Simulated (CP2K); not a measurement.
# PM6 run of SnSi2H8O (SMILES [SiH3][SiH2][O][SnH3])

Aim: the vertical electron affinity of SnSi2H8O at PM6, from 2 runs. 

Program for the calculation: CP2K 2026.2.

## 1. The structure to begin with

SnSi2H8O has 12 atoms, charge 0, and is taken as a singlet. As SMILES, `[SiH3][SiH2][O][SnH3]`. The shape comes from a force field and isn't a relaxed structure. This is one conformer, not always the lowest.

Bond lengths: Si1–Si2 2.175 Å, Si2–O3 1.694 Å, O3–Sn4 2.061 Å, Si1–H5 1.522 Å, Si1–H6 1.464 Å, Si1–H7 1.463 Å, Si2–H8 1.473 Å, Si2–H9 1.474 Å, Sn4–H10 1.693 Å, Sn4–H11 1.767 Å, Sn4–H12 1.737 Å. Some angles: Si1–Si2–O3 108.6°, Si2–O3–Sn4 106.5°, Si1–Si2–H8 110.9°, Si1–Si2–H9 107.3°, O3–Si2–H8 108.0°, O3–Si2–H9 109.6°, Si2–Si1–H5 109.7°, Si2–Si1–H6 112.9°, Si2–Si1–H7 111.0°, O3–Sn4–H10 109.9°.

## 2. A single-point energy at PM6

Contents of molecule.inp:

```
&GLOBAL
  PROJECT_NAME molecule
  RUN_TYPE ENERGY
  PRINT_LEVEL MEDIUM
&END GLOBAL

&FORCE_EVAL
  METHOD QS
  &DFT
    CHARGE 0
    MULTIPLICITY 1
    ! Quickstep
    &QS
      METHOD PM6
      EPS_DEFAULT 1.0E-10
      &SE
        &COULOMB
          CUTOFF [angstrom] 50
          RC_RANGE [angstrom] 0
        &END COULOMB
        &EXCHANGE
          CUTOFF [angstrom] 50
          RC_RANGE [angstrom] 0
        &END EXCHANGE
      &END SE
    &END QS
    &POISSON
      PERIODIC NONE
      POISSON_SOLVER ANALYTIC
    &END POISSON
    ! SCF settings
    &SCF
      SCF_GUESS ATOMIC
      EPS_SCF 1.0E-06
      MAX_SCF 100
      ADDED_MOS 8
      &DIAGONALIZATION
        ALGORITHM STANDARD
      &END DIAGONALIZATION
      &MIXING
        METHOD DIRECT_P_MIXING
        ALPHA 0.4
      &END MIXING
    &END SCF
    ! extra output
    &PRINT
      &MOMENTS
        PERIODIC F
        REFERENCE COM
        MAX_MOMENT 1
      &END MOMENTS
      &MO ON
        ENERGIES T
        OCCUPATION_NUMBERS T
        NDIGITS 6
        &EACH
          QS_SCF 0
        &END EACH
        ADD_LAST NUMERIC
      &END MO
      &HIRSHFELD OFF
      &END HIRSHFELD
    &END PRINT
  &END DFT
  ! atoms, cell and kinds
  &SUBSYS
    ! vacuum box
    &CELL
      ABC [angstrom] 23.4 19.8 20.2
      PERIODIC NONE
    &END CELL
    &COORD
      UNIT bohr
      Si    -4.3820859     1.1903385     1.2003540
      Si    -0.9263437    -0.5398948    -0.1965315
      O      1.5405047     1.3628705     0.5432963
      Sn     4.7477479    -0.4295347    -0.7511661
      H     -4.7645665     3.7467600    -0.0627389
      H     -4.3412678     1.6217630     3.9328980
      H     -6.5906088    -0.3333477     0.5368712
      H     -1.0028777    -0.8118263    -2.9663031
      H     -0.6396723    -2.9870901     1.1024662
      H      7.3327043     1.3116589    -0.0309915
      H      4.8125655    -3.4164359     0.7422844
      H      4.3592202    -0.8199522    -3.9861883
    &END COORD
    &TOPOLOGY
      &CENTER_COORDINATES
      &END CENTER_COORDINATES
    &END TOPOLOGY
  &END SUBSYS
&END FORCE_EVAL
```

Launch:

```sh
$ OMP_NUM_THREADS=1 cp2k.psmp -i molecule.inp > molecule.out 2>&1
```

Log:

```text
CP2K| version string:                                       CP2K version 2026.2
[...]
 GLOBAL| Method name                                                        CP2K
[...]
 GLOBAL| Run type                                                         ENERGY
[...]
                             - Atoms:                                         12
[...]
                             - Spherical basis functions:                     34
[...]
 Number of electrons:                                                         26
[...]
     1 P_Mix/Diag. 0.40E+00    0.0     0.82610514       -17.1602298362 -1.72E+01
[...]
    19 DIIS/Diag.  0.23E-06    0.0     0.00000060       -22.7749988378 -1.05E-11
  *** SCF run converged in    19 steps ***
  Core-core repulsion energy [eV]:                           1283.05038284657530
  Core Hamiltonian energy [eV]:                              -965.32186274949129
  Two-electron integral energy [eV]:                        -1874.93551160796119
  Electronic energy [eV]:                                   -1902.78961855347166
  Total energy [eV]:                                         -619.73923570689658
  Atomic reference energy [eV]:                               618.48776187058854
  Heat of formation [kcal/mol]:                               -28.85967454909986
[...]
 SE_DIPOLE| Moment [Debye]         -3.41957692       2.01897445       1.37159937
 SE_DIPOLE| Derivative [a.u.]       0.00000000       0.00000000       0.00000000
 ENERGY| Total FORCE_EVAL ( QS ) energy [hartree]            -22.774998837759476
[...]
```

Wall time 0.44 s (1 thread of Arm Neoverse N1, shared host); peak memory 0.14 GiB.

## 3. The doublet anion

Contents of gas.inp:

```
&GLOBAL
    PROJECT gas
    RUN_TYPE ENERGY
    PRINT_LEVEL MEDIUM
&END GLOBAL

&FORCE_EVAL
    METHOD QUICKSTEP
    &DFT
        CHARGE -1
        MULTIPLICITY 2
        UKS T
        &QS
            METHOD PM6
            EPS_DEFAULT 1.0E-10
            &SE
                &COULOMB
                    CUTOFF [angstrom] 50
                    RC_RANGE [angstrom] 0
                &END COULOMB
                &EXCHANGE
                    CUTOFF [angstrom] 50
                    RC_RANGE [angstrom] 0
                &END EXCHANGE
            &END SE
        &END QS
        &POISSON
            PERIODIC NONE
            POISSON_SOLVER ANALYTIC
        &END POISSON
        &SCF
            SCF_GUESS ATOMIC
            EPS_SCF 1.0E-06
            MAX_SCF 30
            &OT
                MINIMIZER DIIS
                PRECONDITIONER FULL_SINGLE_INVERSE
            &END OT
            &OUTER_SCF
                EPS_SCF 1.0E-06
                MAX_SCF 8
            &END OUTER_SCF
        &END SCF
        &PRINT
            &MOMENTS
                PERIODIC F
                REFERENCE COM
                MAX_MOMENT 1
            &END MOMENTS
            &MO_CUBES
                NLUMO 1
                NHOMO -1
                WRITE_CUBE F
            &END MO_CUBES
            &HIRSHFELD OFF
            &END HIRSHFELD
        &END PRINT
    &END DFT
    &SUBSYS
        &CELL
            ABC 23.4 19.8 20.2
            PERIODIC NONE
        &END CELL
        &COORD
            UNIT bohr
            Si    -4.3820859     1.1903385     1.2003540
            Si    -0.9263437    -0.5398948    -0.1965315
            O      1.5405047     1.3628705     0.5432963
            Sn     4.7477479    -0.4295347    -0.7511661
            H     -4.7645665     3.7467600    -0.0627389
            H     -4.3412678     1.6217630     3.9328980
            H     -6.5906088    -0.3333477     0.5368712
            H     -1.0028777    -0.8118263    -2.9663031
            H     -0.6396723    -2.9870901     1.1024662
            H      7.3327043     1.3116589    -0.0309915
            H      4.8125655    -3.4164359     0.7422844
            H      4.3592202    -0.8199522    -3.9861883
        &END COORD
        &TOPOLOGY
            &CENTER_COORDINATES
            &END CENTER_COORDINATES
        &END TOPOLOGY
    &END SUBSYS
&END FORCE_EVAL
```

Launch:

```sh
$ OMP_NUM_THREADS=1 cp2k.psmp -i gas.inp -o gas.out
```

Log:

```text
CP2K| version string:                                       CP2K version 2026.2
[...]
 GLOBAL| Method name                                                        CP2K
[...]
 GLOBAL| Run type                                                         ENERGY
[...]
                             - Atoms:                                         12
[...]
                             - Spherical basis functions:                     34
[...]
 Number of electrons:                                                         14
[...]
     1 OT DIIS     0.80E-01    0.0     0.10371849       -18.4010643926 -1.84E+01
[...]
     9 OT DIIS     0.80E-01    0.0     0.00000100       -22.7959669573 -5.77E-10
  *** SCF run converged in     9 steps ***
  Core-core repulsion energy [eV]:                           1283.05038284657530
  Core Hamiltonian energy [eV]:                              -986.15427610730478
  Two-electron integral energy [eV]:                        -1834.41182799025296
  Electronic energy [eV]:                                   -1903.36019010243126
  Total energy [eV]:                                         -620.30980725585596
  Atomic reference energy [eV]:                               618.48776187058854
  Heat of formation [kcal/mol]:                               -42.01736808787924
[...]
 SE_DIPOLE| Moment [Debye]        -11.09653665       1.66441992       2.05740700
 SE_DIPOLE| Derivative [a.u.]       0.00000000       0.00000000       0.00000000
 *** WARNING in qs_scf_post_se.F:140 :: Printing of MO cube files not ***
 *** implemented for Semi-Empirical method.                           ***
 ENERGY| Total FORCE_EVAL ( QS ) energy [hartree]            -22.795966957277656
[...]
```

It took 1.8 s on 1 thread of Arm Neoverse N1, shared host; peak memory 0.14 GiB.

## 4. Outcome

At PM6:

```
                                         quantity           value
                   singlet SnSi2H8O: total energy    -22.77500 Eh
                  singlet SnSi2H8O: dipole moment          4.20 D
                    singlet SnSi2H8O: HOMO energy        -8.33 eV
                    singlet SnSi2H8O: LUMO energy        -0.40 eV
                  singlet SnSi2H8O: HOMO–LUMO gap         7.93 eV
              singlet SnSi2H8O: heat of formation  -28.9 kcal/mol
                      doublet anion: total energy    -22.79597 Eh
                 doublet anion: heat of formation  -42.0 kcal/mol
vertical electron affinity (to the doublet anion)        0.571 eV
```

What this shows: At fixed nuclei the extra electron is bound by 0.57 eV (55.1 kJ/mol). A minimal valence basis can't be trusted even for the sign of an electron affinity.
